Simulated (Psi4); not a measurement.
# SnH4S (SMILES [SH][SnH3]): levels of theory compared

We compute a comparison of 4 runs (MN12-SX-D3(0)/def2-TZVPPD, CEPA(0)/def2-SV(P), EOM-CC2/def2-SV(P)) of SnH4S. 

The calculation is run with Psi4 1.11.

## 1. The molecule

The species is SnH4S (6 atoms), meant as a singlet with charge 0. SMILES: `[SH][SnH3]`. The shape is that of a PBE0-D4/def2-TZVP optimisation.

Bond lengths: S1–Sn2 2.406 Å, S1–H3 1.343 Å, Sn2–H4 1.706 Å, Sn2–H5 1.706 Å, Sn2–H6 1.701 Å. Angles: S1–Sn2–H4 109.4°, S1–Sn2–H5 109.5°, S1–Sn2–H6 104.7°, Sn2–S1–H3 93.9°, H4–Sn2–H5 110.2°, H4–Sn2–H6 111.4°, H5–Sn2–H6 111.4°.

## 2. Energy and gradient at MN12-SX-D3(0)/def2-TZVPPD (density fitting, core potential) (run 1)

Input file h4ssn.xyz:

```xyz
6
H4SSn
S      1.034300    -0.905300     1.261700
Sn    -0.312000     0.456200    -0.194400
H      1.136600    -1.912100     0.378500
H     -1.750600    -0.375100    -0.579500
H      0.563300     0.806700    -1.615700
H     -0.629400     1.865600     0.703100
```

Input file job.py:

```python
import psi4

psi4.set_memory('1600 MB')
psi4.set_num_threads(1)
psi4.set_output_file('output.dat', False)

with open('h4ssn.xyz') as f:
    atoms = ''.join(f.readlines()[2:])
mol = psi4.geometry('0 1\n' + atoms + 'no_reorient\nno_com')

psi4.set_options({
    'basis': 'def2-TZVPPD',
    'scf_type': 'disk_df',
})

energy_value, wavefunction = psi4.gradient("mn12-sx-d3", return_wfn=True)
print('gradient / Eh bohr^-1')
print(energy_value.np.round(6))
print(f'energy = {wavefunction.energy():.10f} Eh')
```

The run is started by

```
$ python job.py
```

output.dat:

```text
[...]
    !!!  WARNING: ECP capability is in beta. Please check occupations closely.  !!!
[...]
  Running in c1 symmetry.
[...]
  Nuclear repulsion =  116.934173763172168
[...]
  Multiplicity = 1
[...]
  Nalpha       = 21
  Nbeta        = 21
[...]
    Number of basis functions: 175
[...]
   @DF-RKS iter   1:  -613.17259939230041   -8.03925e-01   4.06747e-03 DIIS/ADIIS
[...]
   @DF-RKS iter  12:  -613.44761194449688   -5.00222e-12   2.20692e-09 DIIS
[...]
  @DF-RKS Final Energy:  -613.44761194449688
   => Energetics <=
    Nuclear Repulsion Energy =            116.9341737631721685
    One-Electron Energy =               -1160.3309855061911549
    Two-Electron Energy =                 463.3469886460825933
    DFT Exchange-Correlation Energy =     -33.3971234720264576
    Empirical Dispersion Energy =          -0.0006653755339801
    VV10 Nonlocal Energy =                  0.0000000000000000
    Total Energy =                       -613.4476119444969981
[...]
  -Total Gradient:
     Atom            X                  Y                   Z
    ------   -----------------  -----------------  -----------------
       1        0.000643439144     0.000644829778     0.002094035765
       2        0.002894115214    -0.003050267968     0.002987898886
       3        0.000132349551    -0.001508508940    -0.001345625232
       4       -0.005491668621    -0.002916990581    -0.001627383096
       5        0.003069131494     0.001453858528    -0.005456626808
       6       -0.001299665224     0.005301394312     0.003164715458
[...]
```

On the terminal:

```text
gradient / Eh bohr^-1
[[ 0.000643  0.000645  0.002094]
 [ 0.002894 -0.00305   0.002988]
 [ 0.000132 -0.001509 -0.001346]
 [-0.005492 -0.002917 -0.001627]
 [ 0.003069  0.001454 -0.005457]
 [-0.0013    0.005301  0.003165]]
energy = -613.4476119445 Eh
```

Run time: 79 s. Hardware: 1 thread of Intel Xeon Platinum 8259CL at 2.50GHz (Skylake/Cascade Lake), shared host; peak memory 1 GiB.

## 3. A single-point energy at CEPA(0)/def2-SV(P) (density fitting, core potential) (run 2)

Input file h4ssn.py:

```python
import psi4

psi4.set_memory(1600000000)
psi4.set_num_threads(1)
psi4.core.set_output_file('output.dat', False)

geom = psi4.geometry("""
S      1.034300    -0.905300     1.261700
Sn    -0.312000     0.456200    -0.194400
H      1.136600    -1.912100     0.378500
H     -1.750600    -0.375100    -0.579500
H      0.563300     0.806700    -1.615700
H     -0.629400     1.865600     0.703100
units angstrom
symmetry c1
""")

options = {'basis': 'def2-SV(P)', 'reference': 'rhf', 'scf_type': 'disk_df', 'num_frozen_docc': 9}
psi4.set_options(options)

result, w = psi4.energy('cepa(0)', return_wfn=True)
print('E =', round(result, 9))
for k, v in sorted(psi4.core.scalar_variables().items()):
    print(f'{k:45s} {v:18.10f}')
```

The run is started by

```
$ python h4ssn.py
```

output.dat:

```text
[...]
    !!!  WARNING: ECP capability is in beta. Please check occupations closely.  !!!
[...]
  Running in c1 symmetry.
[...]
  Nuclear repulsion =  116.934173763172183
[...]
  Multiplicity = 1
[...]
  Nalpha       = 21
  Nbeta        = 21
[...]
    Number of basis functions: 52
[...]
   @DF-RHF iter   1:  -613.02929033849352   -1.79863e+00   4.29267e-03 ADIIS/DIIS
[...]
   @DF-RHF iter  11:  -613.06411445640538   -2.38742e-12   4.39776e-09 DIIS
[...]
  @DF-RHF Final Energy:  -613.06411445640538
   => Energetics <=
    Nuclear Repulsion Energy =            116.9341737631721827
    One-Electron Energy =               -1161.1301378776088313
    Two-Electron Energy =                 431.1318496580313990
    Total Energy =                       -613.0641144564053775
[...]
 Multipole Moments:
 ------------------------------------------------------------------------------------
     Multipole            Electronic (a.u.)      Nuclear  (a.u.)        Total (a.u.)
 ------------------------------------------------------------------------------------
 L = 1.  Multiply by 2.5417464519 to convert [e a0] to [Debye]
 Dipole X            :        -19.9046402           19.5751553           -0.3294849
 Dipole Y            :         21.0747693          -20.9875099            0.0872594
 Dipole Z            :        -20.4899923           19.8635170           -0.6264753
 Magnitude           :                                                    0.7131941
[...]
      * SCS-MP2 total energy:                 -613.283750185839
[...]
      * MP2 total energy:                     -613.283720490132
[...]
```

On the terminal:

```text
E = -613.330438521
CEPA(0) CORRELATION ENERGY                         -0.2663240642
CEPA(0) DOUBLES ENERGY                             -0.2663240647
CEPA(0) OPPOSITE-SPIN CORRELATION ENERGY           -0.2144226052
CEPA(0) SAME-SPIN CORRELATION ENERGY               -0.0519014594
CEPA(0) SINGLES ENERGY                              0.0000000000
CEPA(0) TOTAL ENERGY                             -613.3304385206
CURRENT CORRELATION ENERGY                         -0.2663240642
CURRENT ENERGY                                   -613.3304385206
CURRENT REFERENCE ENERGY                         -613.0641144564
DD SOLVATION ENERGY                                 0.0000000000
HF KINETIC ENERGY                                 482.4135511929
HF POTENTIAL ENERGY                             -1095.4776656493
HF TOTAL ENERGY                                  -613.0641144564
HF VIRIAL RATIO                                     2.2708268931
LCCSD CORRELATION ENERGY                           -0.2663240642
LCCSD DOUBLES ENERGY                               -0.2663240647
LCCSD OPPOSITE-SPIN CORRELATION ENERGY             -0.2144226052
LCCSD SAME-SPIN CORRELATION ENERGY                 -0.0519014594
LCCSD SINGLES ENERGY                                0.0000000000
LCCSD TOTAL ENERGY                               -613.3304385206
MP2 CORRELATION ENERGY                             -0.2196060337
MP2 DOUBLES ENERGY                                 -0.2196060337
MP2 OPPOSITE-SPIN CORRELATION ENERGY               -0.1689619825
MP2 SAME-SPIN CORRELATION ENERGY                   -0.0506440512
MP2 SINGLES ENERGY                                  0.0000000000
MP2 TOTAL ENERGY                                 -613.2837204901
NUCLEAR REPULSION ENERGY                          116.9341737632
ONE-ELECTRON ENERGY                             -1161.1301378776
PCM POLARIZATION ENERGY                             0.0000000000
PE ENERGY                                           0.0000000000
SCF ITERATION ENERGY                             -613.0641144564
SCF ITERATIONS                                     11.0000000000
SCF TOTAL ENERGY                                 -613.0641144564
TWO-ELECTRON ENERGY                               431.1318496580
```

Wall time 4.5 s (1 thread of Intel Xeon Platinum 8259CL at 2.50GHz (Skylake/Cascade Lake), shared host); peak memory 0.24 GiB.

Run 3 isn't shown in full; the table further down has it.

## 4. The excited states at EOM-CC2/def2-SV(P) (core potential, Cartesian functions) (run 4)

Input file h4ssn.in:

```
memory 1.6 GB

molecule {
  0 1
  S
  Sn 1 2.405501
  H 1 1.343188 2 93.94794
  H 2 1.705559 1 109.4437 3 59.85086
  H 2 1.705607 4 110.17393 1 120.431
  H 2 1.700781 4 111.44713 5 124.21979
  symmetry c1
}

set {
  scf_type pk
  num_frozen_docc 9
  roots_per_irrep [1]
  puream false
  df_scf_guess false
  level_shift 1.0
  maxiter 50
}

e_tot, wfn = properties("eom-cc2/def2-SV(P)", properties=['oscillator_strength'], return_wfn=True)
print_variables()
```

The run is started by

```
$ psi4 -i h4ssn.in -o h4ssn.out -n 1
```

h4ssn.out:

```text
[...]
    !!!  WARNING: ECP capability is in beta. Please check occupations closely.  !!!
[...]
  Running in c1 symmetry.
[...]
  Nuclear repulsion =  116.934159561117312
[...]
  Multiplicity = 1
[...]
  Nalpha       = 21
  Nbeta        = 21
[...]
    Number of basis functions: 55
[...]
   @RHF iter   1:  -613.03196898734996   -1.80638e+00   4.45070e-03 ADIIS/DIIS
[...]
   @RHF iter  14:  -613.06974706734354   -1.13687e-13   2.58574e-11 DIIS
[...]
  @RHF Final Energy:  -613.06974706734354
   => Energetics <=
    Nuclear Repulsion Energy =            116.9341595611173119
    One-Electron Energy =               -1161.0701383734808587
    Two-Electron Energy =                 431.0662317450201044
    Total Energy =                       -613.0697470673435419
[...]
 Multipole Moments:
 ------------------------------------------------------------------------------------
     Multipole            Electronic (a.u.)      Nuclear  (a.u.)        Total (a.u.)
 ------------------------------------------------------------------------------------
 L = 1.  Multiply by 2.5417464519 to convert [e a0] to [Debye]
 Dipole X            :          0.0007971           -0.0009699           -0.0001728
 Dipole Y            :         -1.3994013            1.7654147            0.3660135
 Dipole Z            :         35.4640665          -34.8583608            0.6057057
 Magnitude           :                                                    0.7077042
[...]
      * MP2 total energy                      = -613.293642228186741
[...]
                     Excitation Energy              Total Energy
[...]
	                   Ground State -> Excited State Transitions
	                   Excitation Energy          OS       RS        RS     Einstein A
[...]
```

It took 7.8 s on 1 thread of Intel Xeon Platinum 8259CL at 2.50GHz (Skylake/Cascade Lake), shared host; peak memory 0.25 GiB.

## 5. All runs side by side

```tsv
run	level	task	frozen core orbitals	symmetry	energy (Eh)	HOMO energy (eV)	LUMO energy (eV)	HOMO–LUMO gap (eV)	wall time
1	MN12-SX-D3(0)/def2-TZVPPD (density fitting, core potential)	gradient	0	auto	-613.447612	-6.91	-2.22	4.69	79 s
2	CEPA(0)/def2-SV(P) (density fitting, core potential)	energy	9	c1	-613.330439	-10.01	2.73	12.74	4.5 s
3	EOM-CC2/def2-SV(P) (core potential)	excited	9	c1	-613.286668	-10.01	2.73	12.74	7.8 s
4	EOM-CC2/def2-SV(P) (core potential, Cartesian functions)	excited	9	c1	-613.296732	-10.01	2.72	12.73	7.8 s
```

## 6. Outcome

```
                                    quantity          value
    run 4: ground-state or mean-field energy  -613.29673 Eh
  run 4: HOMO energy (Hartree–Fock orbitals)      -10.01 eV
  run 4: LUMO energy (Hartree–Fock orbitals)        2.72 eV
run 4: HOMO–LUMO gap (Hartree–Fock orbitals)       12.73 eV
                        run 4: T1 diagnostic          0.010
             run 4: lowest excitation energy        5.88 eV
```

All runs together took 99 s, the longest 79 s.
